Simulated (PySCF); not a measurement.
# One shape, several levels: SnTe (SMILES [Sn][Te])

We compute a comparison of 6 runs (HF/STO-3G, BLYP/def2-TZVPPD, M06-2X/def2-TZVPPD, wB97X/def2-TZVPPD, SCS-MP2/def2-TZVPPD, CCSD(T)/def2-TZVPPD) of SnTe. The job is set up through a Python script.

The calculation is run with PySCF 2.14.0.

2 further runs of the same task are left out: 2 set aside as unsound or not needed.

**1. The structure to begin with**

The species is SnTe (2 atoms), meant as a singlet with charge 0. SMILES: `[Sn][Te]`. The shape comes from GFN2-xTB, which is rough for such elements, and wasn't checked as a minimum.

Bond lengths: Sn1–Te2 2.537 Å.

**2. The energy at HF/STO-3G (run 1)**

run.py

```python
from pyscf import gto, scf

mol = gto.Mole()
mol.atom = '''
Sn     0.000000     0.000000     0.000000
Te     0.000000     0.000000     2.536770
'''
mol.spin = 0
mol.max_memory = 1860
mol.verbose = 3
mol.basis = 'sto-3g'
mol.build()

myscf = scf.RHF(mol)
myscf.conv_tol = 1e-10
myscf.kernel()
if not myscf.converged:
    myscf = myscf.newton().run(myscf.mo_coeff, myscf.mo_occ)

energy = myscf.e_tot
print('E(%s) = %.9f' % ('HF', energy))
```

Started as:

```console
$ OMP_NUM_THREADS=1 python run.py
```

Standard output:

```text
converged SCF energy = -12510.4549395737
E(HF) = -12510.454939574
```

Run time: 1.1 s. Hardware: 1 thread of Arm Neoverse V1, shared host; peak memory 0.12 GiB.

**3. The energy at BLYP/def2-TZVPPD (core potential) (run 2)**

input.xyz

```xyz
2
SnTe
Sn     0.000000     0.000000     0.000000
Te     0.000000     0.000000     2.536770
```

calc.py

```python
from pyscf import gto, dft

molecule = gto.M(
    atom='input.xyz',
    basis='def2-tzvppd',
    max_memory=1860,
    verbose=4,
    ecp={'Sn': 'def2-svp', 'Te': 'def2-svp'},
)

mf = dft.RKS(molecule)
mf.xc = 'blyp'
mf.conv_tol = 1e-10
mf.grids.level = 5
mf.kernel()
if not mf.converged:
    mf = mf.newton().run(mf.mo_coeff, mf.mo_occ)

e_tot = mf.e_tot
print(f'total energy: {e_tot:.8f} hartree')
```

Started as:

```console
$ OMP_NUM_THREADS=1 python calc.py
```

Standard output:

```text
PySCF version 2.14.0

[... 82 lines left out ...]
converged SCF energy = -482.295211691181
total energy: -482.29521169 hartree
```

Run time: 17 s. Hardware: 1 thread of Arm Neoverse V1, shared host; peak memory 0.58 GiB.

Runs 3 to 4 aren't shown in full; the table further down has their settings and results.

**4. The energy at SCS-MP2/def2-TZVPPD (core potential) (run 5)**

input.xyz is that of step 3.

input.py

```python
# SnTe
from pyscf import gto, mp

system = gto.M(
    atom='input.xyz',
    verbose=3,
    max_memory=1860,
    charge=0,
    ecp='def2-svp',
    basis='def2-tzvppd',
)

calc0 = system.RHF()
calc0.conv_tol = 1e-10
calc0.kernel()
if not calc0.converged:
    calc0 = calc0.newton().run(calc0.mo_coeff, calc0.mo_occ)

pt = mp.MP2(calc0, frozen=8).run()
e_tot = calc0.e_tot + 1.2 * pt.e_corr_os + pt.e_corr_ss / 3
print('Final energy', e_tot)
```

Started as:

```console
$ OMP_NUM_THREADS=1 python input.py
```

Standard output:

```text
converged SCF energy = -480.413813506188
E(RMP2) = -481.174829697825  E_corr = -0.761016191637201
E(SCS-RMP2) = -481.087543325724  E_corr = -0.673729819536267
Final energy -481.08754332572437
```

It took 5.4 s on 1 thread of Arm Neoverse V1, shared host; peak memory 0.36 GiB.

**5. The energy at CCSD(T)/def2-TZVPPD (core potential) (run 6)**

job.py

```python
# SnTe
from pyscf import gto, scf, cc

mol = gto.M(
    atom='Sn 0.000000 0.000000 0.000000; Te 0.000000 0.000000 2.536770',
    verbose=3,
    ecp='def2-svp',
    charge=0,
    max_memory=1860,
    basis='def2-tzvppd',
)

mf = scf.RHF(mol)
mf.conv_tol = 1e-10
mf.kernel()
if not mf.converged:
    mf = mf.newton().run(mf.mo_coeff, mf.mo_occ)

mycc = cc.CCSD(mf, frozen=8)
mycc.kernel()
e_t = mycc.ccsd_t()
energy = mycc.e_tot + e_t
print('Final energy', energy)
```

Started as:

```console
$ OMP_NUM_THREADS=1 python job.py
```

Standard output:

```text
converged SCF energy = -480.413813506188
E(CCSD) = -481.1360335207311  E_corr = -0.722220014543007
CCSD(T) correction = -0.0257391021531855
Final energy -481.1617726228843
```

Run time: 3.1 min. Hardware: 1 thread of Arm Neoverse V1, shared host; peak memory 1 GiB.

**6. The series**

| run | level | core potential | integration grid | energy (Eh) | dipole moment (D) of the reference | HOMO energy (eV) | LUMO energy (eV) | wall time |
| --- | --- | --- | --- | --- | --- | --- | --- | --- |
| 1 | HF/STO-3G | – | – | -12510.454940 | 4.31 | -5.41 | 3.83 | 1.1 s |
| 2 | BLYP/def2-TZVPPD (core potential) | def2-svp | 5 | -482.295212 | 2.22 | -5.63 | -3.17 | 17 s |
| 3 | M06-2X/def2-TZVPPD (core potential) | def2-svp | 5 | -482.228954 | 3.21 | -7.46 | -1.90 | 45 s |
| 4 | wB97X/def2-TZVPPD (core potential) | def2-svp | 5 | -482.460454 | 2.84 | -8.56 | -0.99 | 55 s |
| 5 | SCS-MP2/def2-TZVPPD (core potential) | def2-svp | – | -481.087543 | 3.39 | -8.39 | -0.24 | 5.4 s |
| 6 | CCSD(T)/def2-TZVPPD (core potential) | def2-svp | – | -481.161773 | 3.39 | -8.39 | -0.24 | 3.1 min |

**7. Results**

```
                                          quantity          value
                               run 6: total energy  -481.16177 Eh
       run 6: dipole moment (Hartree–Fock density)         3.39 D
        run 6: HOMO energy (Hartree–Fock orbitals)       -8.39 eV
        run 6: LUMO energy (Hartree–Fock orbitals)       -0.24 eV
      run 6: HOMO–LUMO gap (Hartree–Fock orbitals)        8.15 eV
run 6: correlation energy (8 core orbitals frozen)     -748.0 mEh
                             run 6: (T) correction     -25.74 mEh
                              run 6: T1 diagnostic          0.021
```

In words: Over runs 1, 2, 3, 4 the dipole moment (its size) runs from 2.22 D (BLYP/def2-TZVPPD) to 4.31 D (HF/STO-3G). The two ends differ in method and basis and core potential. Over runs 1, 2, 3, 4 the HOMO–LUMO gap runs from 2.45 eV (BLYP/def2-TZVPPD) to 9.24 eV (HF/STO-3G). Totals of different functionals can't be ranked against each other. Some runs of one species differ in core potentials or relativity; totals across that change don't compare. In run 1 the basis is minimal, so the values are rough. In run 1 relativity is left out where basis or elements ask for it. All runs together took 5.1 min, the longest 3.1 min.
